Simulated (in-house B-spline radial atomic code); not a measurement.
# Fr⁴⁰⁺: binding energies from hole states

Aim: binding energies of the shells of Fr⁴⁰⁺, from runs with electrons taken out, set against the orbital energies of the parent.

The numbers are computed with in-house B-spline radial atomic code version 1 (Dirac-Hartree-Fock, average of configuration, Fermi nucleus, basis-set limit), except any that are marked as measured or tabulated.

## Step 1: Starting point

- element: francium (Z = 87)
- charge: +40
- electrons: 47
- configuration: [Kr] 4d10 4f1
- Hamiltonian: Dirac-Coulomb
- nucleus: Fermi, rms radius 5.695 fm

Outer shells as boxes (Hund's rule):

[Kr] 4d10 4f1
```
[Kr] core
4d [↑↓][↑↓][↑↓][↑↓][↑↓]
4f [↑ ][  ][  ][  ][  ][  ][  ]
```

The boxes draw the filling by Hund's rule, which heavy ions in jj coupling don't follow; these runs average over all states of the configuration.

The run's settings:

```ini
Z = 87
electrons = 47.0
configuration = [Kr] 4d10 4f1
hamiltonian = dirac
method = hf
spin_polarised = False
nucleus = fermi
rms_radius = 5.6951
mass_number = 223
atomic_mass = 223.019734241
speed_of_light = 137.035999084
```

The reference is known from an earlier run: -23358.918138 hartree in all. Up to eight levels, counted from the top:

| orbital | occupation | energy (eV) | <r> (bohr) |
| --- | --- | --- | --- |
| 3d5/2 | 6 | -4711.38 | 0.1489 |
| 4s1/2 | 2 | -2688.19 | 0.3308 |
| 4p1/2 | 2 | -2539.44 | 0.3278 |
| 4p3/2 | 4 | -2336.90 | 0.3540 |
| 4d3/2 | 4 | -2097.24 | 0.3449 |
| 4d5/2 | 6 | -2056.61 | 0.3526 |
| 4f5/2 | 0.428571 | -1789.49 | 0.3243 |
| 4f7/2 | 0.571429 | -1778.26 | 0.3276 |

## Step 2: The 3d5/2 hole

In configurations, a minus sign after the shell means j = l − 1/2 and a plus sign j = l + 1/2; the count of electrons follows.

Changes to the settings of step 1:

```diff
@@ -1,4 +1,4 @@
 Z = 87
-electrons = 47.0
-configuration = [Kr] 4d10 4f1
+electrons = 46.0
+configuration = 1s2 2s2 2p6 3s2 3p6 3d-4 3d+5 4s2 4p6 4d10 4f1
 hamiltonian = dirac
```

Main fields of the result record, rounded:

```text
{
  "status": "converged",
  "scf [iteration, energy, orbital gradient]": [
    [1, -23076.5967482, 8.51],
    [2, -23182.371976, 1.42],
    [3, -23185.5817678, 0.575],
    [4, -23186.1131166, 0.234],
    [5, -23186.214828, 0.0423],
    [6, -23186.2185073, 0.00052],
    [7, -23186.2185079, 2.19e-05],
    [8, -23186.2185079, 1.94e-07]
  ],
  "energy [hartree]": {"total": -23186.2185079, "kinetic": 27801.8691824, "nuclear": -56096.5721147, "coulomb": 5452.3739739, "exact_exchange": -343.889549458},
  "breit [hartree]": {"gaunt": 33.65409, "retardation": -3.531382, "frequency_dependence": -0.7615369},
  "qed [hartree]": {"self_energy": 26.7253, "uehling": -6.137893, "wichmann_kroll": 0.3055259},
  "recoil [hartree]": 0.03447958,
  "total_with_corrections [hartree]": -23135.9299197,
  "orbitals [hartree, bohr; first row names the columns]": [
    ["name", "occ", "eps", "<r>"],
    ["1s1/2", 2.0, -3810.6434, 0.014802],
    ["2s1/2", 2.0, -758.69125, 0.061437],
    ["2p1/2", 2.0, -731.78047, 0.050172],
    ["2p3/2", 4.0, -624.56616, 0.059658],
    ["3s1/2", 2.0, -239.25327, 0.1582],
    ["3p1/2", 2.0, -227.37698, 0.14907],
    ["3p3/2", 4.0, -202.02293, 0.16554],
    ["3d3/2", 4.0, -183.4303, 0.14305],
    ["3d5/2", 5.0, -178.16469, 0.14879],
    ["4s1/2", 2.0, -101.82934, 0.32803],
    ["4p1/2", 2.0, -96.405145, 0.32461],
    ["4p3/2", 4.0, -88.769096, 0.3505],
    ["4d3/2", 4.0, -80.073286, 0.34033],
    ["4d5/2", 6.0, -78.486886, 0.34733],
    ["4f5/2", 0.42857, -68.873444, 0.31815],
    ["4f7/2", 0.57143, -68.364337, 0.32183]
  ],
  "sum_r [bohr^k]": {"-1": 644.8825, "1": 9.557132, "2": 3.008633},
  "energy_minus_base [hartree]": 172.69963,
  "energy_minus_base_with_corrections [hartree]": 172.523581
}
```

Wall time 0.59 s (1 thread, shared host).

energy_minus_base is the energy less that of the reference run.

## Step 3: The 4s hole

Changes to the settings of step 2:

```diff
@@ -2,3 +2,3 @@
 electrons = 46.0
-configuration = 1s2 2s2 2p6 3s2 3p6 3d-4 3d+5 4s2 4p6 4d10 4f1
+configuration = 1s2 2s2 2p6 3s2 3p6 3d10 4s1 4p6 4d10 4f1
 hamiltonian = dirac
```

Main fields:

```text
{
  "status": "converged",
  "scf [iteration, energy, orbital gradient]": [
    [1, -23155.2744918, 9.7],
    [2, -23256.2660149, 1.24],
    [3, -23259.5602346, 0.494],
    [4, -23260.0967807, 0.196],
    [5, -23260.1973026, 0.0405],
    [6, -23260.2012018, 0.000619],
    [7, -23260.2012025, 1.61e-05],
    [8, -23260.2012025, 2.04e-07]
  ],
  "energy [hartree]": {"total": -23260.2012025, "kinetic": 27844.753872, "nuclear": -56285.0395915, "coulomb": 5527.66083174, "exact_exchange": -347.576314743},
  "breit [hartree]": {"gaunt": 33.74916, "retardation": -3.547052, "frequency_dependence": -0.7644068},
  "qed [hartree]": {"self_energy": 26.60197, "uehling": -6.108587, "wichmann_kroll": 0.3041301},
  "recoil [hartree]": 0.03432828,
  "total_with_corrections [hartree]": -23209.9316692,
  "orbitals [hartree, bohr; first row names the columns]": [
    ["name", "occ", "eps", "<r>"],
    ["1s1/2", 2.0, -3807.901, 0.014802],
    ["2s1/2", 2.0, -755.74111, 0.061463],
    ["2p1/2", 2.0, -728.79349, 0.05018],
    ["2p3/2", 4.0, -621.74926, 0.059693],
    ["3s1/2", 2.0, -237.42359, 0.1588],
    ["3p1/2", 2.0, -225.41468, 0.14958],
    ["3p3/2", 4.0, -200.47283, 0.1661],
    ["3d3/2", 4.0, -181.31869, 0.14376],
    ["3d5/2", 6.0, -176.1676, 0.1487],
    ["4s1/2", 1.0, -101.36204, 0.32931],
    ["4p1/2", 2.0, -95.600181, 0.32636],
    ["4p3/2", 4.0, -88.07693, 0.35249],
    ["4d3/2", 4.0, -79.459071, 0.34268],
    ["4d5/2", 6.0, -77.941976, 0.3503],
    ["4f5/2", 0.42857, -68.283646, 0.3214],
    ["4f7/2", 0.57143, -67.860698, 0.32462]
  ],
  "sum_r [bohr^k]": {"-1": 647.0483, "1": 9.427815, "2": 2.946961},
  "energy_minus_base [hartree]": 98.716935,
  "energy_minus_base_with_corrections [hartree]": 98.5218314
}
```

Wall time 0.59 s (1 thread, shared host).

## Step 4: The 4p1/2 hole

Changes to the settings of step 3:

```diff
@@ -2,3 +2,3 @@
 electrons = 46.0
-configuration = 1s2 2s2 2p6 3s2 3p6 3d10 4s1 4p6 4d10 4f1
+configuration = 1s2 2s2 2p6 3s2 3p6 3d10 4s2 4p-1 4p+4 4d10 4f1
 hamiltonian = dirac
```

Main fields:

```text
{
  "status": "converged",
  "scf [iteration, energy, orbital gradient]": [
    [1, -23160.7732511, 8.75],
    [2, -23261.768249, 1.22],
    [3, -23265.0355963, 0.489],
    [4, -23265.5686561, 0.195],
    [5, -23265.6687234, 0.0396],
    [6, -23265.6725841, 0.000582],
    [7, -23265.6725849, 1.59e-05],
    [8, -23265.6725849, 2.94e-07]
  ],
  "energy [hartree]": {"total": -23265.6725849, "kinetic": 27852.3948454, "nuclear": -56295.987545, "coulomb": 5525.93286651, "exact_exchange": -348.012751721},
  "breit [hartree]": {"gaunt": 33.67689, "retardation": -3.538814, "frequency_dependence": -0.7658184},
  "qed [hartree]": {"self_energy": 26.70492, "uehling": -6.131546, "wichmann_kroll": 0.3051715},
  "recoil [hartree]": 0.03453377,
  "total_with_corrections [hartree]": -23215.387257,
  "orbitals [hartree, bohr; first row names the columns]": [
    ["name", "occ", "eps", "<r>"],
    ["1s1/2", 2.0, -3808.1012, 0.014801],
    ["2s1/2", 2.0, -755.87455, 0.061452],
    ["2p1/2", 2.0, -728.81169, 0.050185],
    ["2p3/2", 4.0, -621.8453, 0.059689],
    ["3s1/2", 2.0, -237.54086, 0.15862],
    ["3p1/2", 2.0, -225.35309, 0.14975],
    ["3p3/2", 4.0, -200.52548, 0.16609],
    ["3d3/2", 4.0, -181.32909, 0.14374],
    ["3d5/2", 6.0, -176.20831, 0.14869],
    ["4s1/2", 2.0, -101.06636, 0.32958],
    ["4p1/2", 1.0, -95.915117, 0.32605],
    ["4p3/2", 4.0, -88.244219, 0.35224],
    ["4d3/2", 4.0, -79.311578, 0.34284],
    ["4d5/2", 6.0, -78.004569, 0.35019],
    ["4f5/2", 0.42857, -68.243878, 0.32133],
    ["4f7/2", 0.57143, -67.890389, 0.32458]
  ],
  "sum_r [bohr^k]": {"-1": 647.1745, "1": 9.429695, "2": 2.94748},
  "energy_minus_base [hartree]": 93.2455526,
  "energy_minus_base_with_corrections [hartree]": 93.0662436
}
```

Wall time 0.68 s (1 thread, shared host).

Radial density 4πr²n(r) and radial functions P(r) = rR(r):

| r (bohr) | 4πr²n | 4p3/2 | 4f7/2 |
| --- | --- | --- | --- |
| 0.00119 | 21.61 | 0.0076 | 0.0000 |
| 0.00172 | 34.91 | 0.0149 | 0.0000 |
| 0.00247 | 53.65 | 0.0287 | 0.0000 |
| 0.00356 | 78.12 | 0.0546 | 0.0000 |
| 0.00513 | 104.7 | 0.1017 | 0.0000 |
| 0.00740 | 125.4 | 0.1839 | 0.0001 |
| 0.0107 | 130.2 | 0.3180 | 0.0004 |
| 0.0154 | 119.7 | 0.5087 | 0.0015 |
| 0.0221 | 116.5 | 0.7271 | 0.0054 |
| 0.0319 | 143.0 | 0.8678 | 0.0191 |
| 0.0460 | 166.6 | 0.7071 | 0.0620 |
| 0.0663 | 143.6 | 0.0458 | 0.1810 |
| 0.0955 | 139.7 | -0.8955 | 0.4589 |
| 0.138 | 149.1 | -1.1638 | 0.9712 |
| 0.198 | 82.15 | 0.0576 | 1.5902 |
| 0.286 | 72.47 | 1.7338 | 1.8885 |
| 0.412 | 51.36 | 1.7678 | 1.4322 |
| 0.594 | 7.103 | 0.6452 | 0.5820 |
| 0.855 | 0.1195 | 0.0737 | 0.0966 |
| 1.23 | 0.0001180 | 0.0018 | 0.0043 |

On the record's full grid the radial density has clear maxima near r = 0.0089, 0.046, 0.12, 0.29 bohr.

## Step 5: The 4p3/2 hole

Changes to the settings of step 4:

```diff
@@ -2,3 +2,3 @@
 electrons = 46.0
-configuration = 1s2 2s2 2p6 3s2 3p6 3d10 4s2 4p-1 4p+4 4d10 4f1
+configuration = 1s2 2s2 2p6 3s2 3p6 3d10 4s2 4p-2 4p+3 4d10 4f1
 hamiltonian = dirac
```

Main fields:

```text
{
  "status": "converged",
  "scf [iteration, energy, orbital gradient]": [
    [1, -23168.3040578, 10.2],
    [2, -23269.1689498, 1.24],
    [3, -23272.4610558, 0.489],
    [4, -23272.9973646, 0.193],
    [5, -23273.0977354, 0.0413],
    [6, -23273.1016511, 0.000684],
    [7, -23273.1016519, 1.41e-05],
    [8, -23273.1016519, 1.71e-07]
  ],
  "energy [hartree]": {"total": -23273.1016519, "kinetic": 27879.6881792, "nuclear": -56337.723939, "coulomb": 5533.35050228, "exact_exchange": -348.416394371},
  "breit [hartree]": {"gaunt": 33.74606, "retardation": -3.538894, "frequency_dependence": -0.7523008},
  "qed [hartree]": {"self_energy": 26.70314, "uehling": -6.13534, "wichmann_kroll": 0.3053888},
  "recoil [hartree]": 0.03442653,
  "total_with_corrections [hartree]": -23222.7391721,
  "orbitals [hartree, bohr; first row names the columns]": [
    ["name", "occ", "eps", "<r>"],
    ["1s1/2", 2.0, -3807.7291, 0.014802],
    ["2s1/2", 2.0, -755.6489, 0.061456],
    ["2p1/2", 2.0, -728.66743, 0.050179],
    ["2p3/2", 4.0, -621.5838, 0.059698],
    ["3s1/2", 2.0, -237.35943, 0.15866],
    ["3p1/2", 2.0, -225.29226, 0.14959],
    ["3p3/2", 4.0, -200.30099, 0.16632],
    ["3d3/2", 4.0, -181.17955, 0.14378],
    ["3d5/2", 6.0, -176.0153, 0.14872],
    ["4s1/2", 2.0, -100.98629, 0.32959],
    ["4p1/2", 2.0, -95.686368, 0.3264],
    ["4p3/2", 3.0, -88.206376, 0.3522],
    ["4d3/2", 4.0, -79.418604, 0.34284],
    ["4d5/2", 6.0, -77.806099, 0.3505],
    ["4f5/2", 0.42857, -68.206812, 0.32172],
    ["4f7/2", 0.57143, -67.755189, 0.3249]
  ],
  "sum_r [bohr^k]": {"-1": 647.6543, "1": 9.407347, "2": 2.930461},
  "energy_minus_base [hartree]": 85.8164856,
  "energy_minus_base_with_corrections [hartree]": 85.7143285
}
```

Wall time 0.59 s (1 thread, shared host).

## Step 6: The 4d3/2 hole

Changes to the settings of step 5:

```diff
@@ -2,3 +2,3 @@
 electrons = 46.0
-configuration = 1s2 2s2 2p6 3s2 3p6 3d10 4s2 4p-2 4p+3 4d10 4f1
+configuration = 1s2 2s2 2p6 3s2 3p6 3d10 4s2 4p6 4d-3 4d+6 4f1
 hamiltonian = dirac
```

Main fields:

```text
{
  "status": "converged",
  "scf [iteration, energy, orbital gradient]": [
    [1, -23176.9986127, 8.36],
    [2, -23278.0708777, 1.31],
    [3, -23281.2865994, 0.525],
    [4, -23281.8134525, 0.21],
    [5, -23281.9127585, 0.0428],
    [6, -23281.9165518, 0.000532],
    [7, -23281.9165525, 1.67e-05],
    [8, -23281.9165525, 2.33e-07]
  ],
  "energy [hartree]": {"total": -23281.9165525, "kinetic": 27889.4468596, "nuclear": -56353.0453772, "coulomb": 5530.94176702, "exact_exchange": -349.259801882},
  "breit [hartree]": {"gaunt": 33.78774, "retardation": -3.550074, "frequency_dependence": -0.7631496},
  "qed [hartree]": {"self_energy": 26.72106, "uehling": -6.135423, "wichmann_kroll": 0.3054027},
  "recoil [hartree]": 0.03447159,
  "total_with_corrections [hartree]": -23231.5165209,
  "orbitals [hartree, bohr; first row names the columns]": [
    ["name", "occ", "eps", "<r>"],
    ["1s1/2", 2.0, -3807.6266, 0.014802],
    ["2s1/2", 2.0, -755.73497, 0.061457],
    ["2p1/2", 2.0, -728.66961, 0.05018],
    ["2p3/2", 4.0, -621.70687, 0.059695],
    ["3s1/2", 2.0, -237.45446, 0.15863],
    ["3p1/2", 2.0, -225.35286, 0.14956],
    ["3p3/2", 4.0, -200.42768, 0.16611],
    ["3d3/2", 4.0, -181.19469, 0.14397],
    ["3d5/2", 6.0, -176.12246, 0.14869],
    ["4s1/2", 2.0, -101.17405, 0.32955],
    ["4p1/2", 2.0, -95.560601, 0.32641],
    ["4p3/2", 4.0, -88.225323, 0.3523],
    ["4d3/2", 3.0, -79.456691, 0.34255],
    ["4d5/2", 6.0, -77.967608, 0.35032],
    ["4f5/2", 0.42857, -68.128554, 0.32144],
    ["4f7/2", 0.57143, -67.832957, 0.3248]
  ],
  "sum_r [bohr^k]": {"-1": 647.8304, "1": 9.414516, "2": 2.934667},
  "energy_minus_base [hartree]": 77.001585,
  "energy_minus_base_with_corrections [hartree]": 76.9369797
}
```

Run time: 0.58 s. Hardware: 1 thread, shared host.

## Step 7: The 4d5/2 hole

Changes to the settings of step 6:

```diff
@@ -2,3 +2,3 @@
 electrons = 46.0
-configuration = 1s2 2s2 2p6 3s2 3p6 3d10 4s2 4p6 4d-3 4d+6 4f1
+configuration = 1s2 2s2 2p6 3s2 3p6 3d10 4s2 4p6 4d-4 4d+5 4f1
 hamiltonian = dirac
```

Main fields:

```text
{
  "status": "converged",
  "scf [iteration, energy, orbital gradient]": [
    [1, -23178.3861147, 8.69],
    [2, -23279.5476805, 1.31],
    [3, -23282.7724975, 0.526],
    [4, -23283.3006173, 0.209],
    [5, -23283.4000693, 0.0429],
    [6, -23283.4038813, 0.000526],
    [7, -23283.4038819, 1.6e-05],
    [8, -23283.4038819, 2.04e-07]
  ],
  "energy [hartree]": {"total": -23283.4038819, "kinetic": 27893.9903247, "nuclear": -56361.0979943, "coulomb": 5533.04935722, "exact_exchange": -349.345569518},
  "breit [hartree]": {"gaunt": 33.81209, "retardation": -3.550146, "frequency_dependence": -0.76202},
  "qed [hartree]": {"self_energy": 26.71723, "uehling": -6.135353, "wichmann_kroll": 0.3053994},
  "recoil [hartree]": 0.03447331,
  "total_with_corrections [hartree]": -23232.9822066,
  "orbitals [hartree, bohr; first row names the columns]": [
    ["name", "occ", "eps", "<r>"],
    ["1s1/2", 2.0, -3807.5327, 0.014802],
    ["2s1/2", 2.0, -755.66142, 0.061458],
    ["2p1/2", 2.0, -728.6508, 0.050184],
    ["2p3/2", 4.0, -621.59546, 0.059695],
    ["3s1/2", 2.0, -237.40764, 0.15864],
    ["3p1/2", 2.0, -225.32449, 0.14958],
    ["3p3/2", 4.0, -200.37087, 0.1661],
    ["3d3/2", 4.0, -181.22668, 0.14376],
    ["3d5/2", 6.0, -176.02337, 0.14891],
    ["4s1/2", 2.0, -101.14971, 0.32959],
    ["4p1/2", 2.0, -95.745555, 0.3264],
    ["4p3/2", 4.0, -88.105292, 0.35244],
    ["4d3/2", 4.0, -79.460143, 0.34279],
    ["4d5/2", 5.0, -77.92919, 0.35022],
    ["4f5/2", 0.42857, -68.223206, 0.32167],
    ["4f7/2", 0.57143, -67.719812, 0.32479]
  ],
  "sum_r [bohr^k]": {"-1": 647.923, "1": 9.408392, "2": 2.929939},
  "energy_minus_base [hartree]": 75.5142556,
  "energy_minus_base_with_corrections [hartree]": 75.471294
}
```

Wall time 0.61 s (1 thread, shared host).

## Step 8: The 4f hole

Changes to the settings of step 7:

```diff
@@ -2,3 +2,3 @@
 electrons = 46.0
-configuration = 1s2 2s2 2p6 3s2 3p6 3d10 4s2 4p6 4d-4 4d+5 4f1
+configuration = 1s2 2s2 2p6 3s2 3p6 3d10 4s2 4p6 4d10
 hamiltonian = dirac
```

Main fields:

```text
{
  "status": "converged",
  "scf [iteration, energy, orbital gradient]": [
    [1, -23192.6598846, 8.3],
    [2, -23290.1861242, 1.01],
    [3, -23292.9202406, 0.405],
    [4, -23293.3776196, 0.165],
    [5, -23293.4669537, 0.0316],
    [6, -23293.469952, 0.000474],
    [7, -23293.4699524, 1.33e-05],
    [8, -23293.4699524, 1.81e-07]
  ],
  "energy [hartree]": {"total": -23293.4699524, "kinetic": 27904.6192784, "nuclear": -56378.9819464, "coulomb": 5533.18847132, "exact_exchange": -352.295755741},
  "breit [hartree]": {"gaunt": 33.85753, "retardation": -3.557215, "frequency_dependence": -0.7627255},
  "qed [hartree]": {"self_energy": 26.71948, "uehling": -6.135118, "wichmann_kroll": 0.3053879},
  "recoil [hartree]": 0.03450343,
  "total_with_corrections [hartree]": -23243.0081058,
  "orbitals [hartree, bohr; first row names the columns]": [
    ["name", "occ", "eps", "<r>"],
    ["1s1/2", 2.0, -3807.3227, 0.014802],
    ["2s1/2", 2.0, -755.56174, 0.061467],
    ["2p1/2", 2.0, -728.49581, 0.050191],
    ["2p3/2", 4.0, -621.51045, 0.059708],
    ["3s1/2", 2.0, -237.55712, 0.15866],
    ["3p1/2", 2.0, -225.44802, 0.14961],
    ["3p3/2", 4.0, -200.52065, 0.16614],
    ["3d3/2", 4.0, -181.31241, 0.1438],
    ["3d5/2", 6.0, -176.16966, 0.14873],
    ["4s1/2", 2.0, -101.30118, 0.3294],
    ["4p1/2", 2.0, -95.834558, 0.32621],
    ["4p3/2", 4.0, -88.300296, 0.35212],
    ["4d3/2", 4.0, -79.504112, 0.34257],
    ["4d5/2", 6.0, -77.987565, 0.35017]
  ],
  "sum_r [bohr^k]": {"-1": 648.1285, "1": 9.431429, "2": 2.948311},
  "energy_minus_base [hartree]": 65.4481851,
  "energy_minus_base_with_corrections [hartree]": 65.4453948
}
```

It took 0.4 s on 1 thread, shared host.

## Step 9: Binding energies

| hole | ΔSCF (eV) | with Breit, QED, recoil (eV) | −ε of the parent (eV) | −ε less ΔSCF (eV) |
| --- | --- | --- | --- | --- |
| 3d5/2 | 4699.40 | 4694.61 | 4711.38 | 11.98 |
| 4s | 2686.22 | 2680.92 | 2688.19 | 1.97 |
| 4p1/2 | 2537.34 | 2532.46 | 2539.44 | 2.10 |
| 4p3/2 | 2335.19 | 2332.41 | 2336.90 | 1.71 |
| 4d3/2 | 2095.32 | 2093.56 | 2097.24 | 1.92 |
| 4d5/2 | 2054.85 | 2053.68 | 2056.61 | 1.77 |
| 4f | 1780.94 | 1780.86 | - | - |

What this shows: Relaxation of the remaining electrons brings each binding energy under −ε, by 12.0 eV for 3d5/2 and 1.77 eV for 4d5/2. A dash stands where an open shell is averaged over j, so that no single parent level belongs to the hole. Values are for the free ion, measured from the vacuum level.
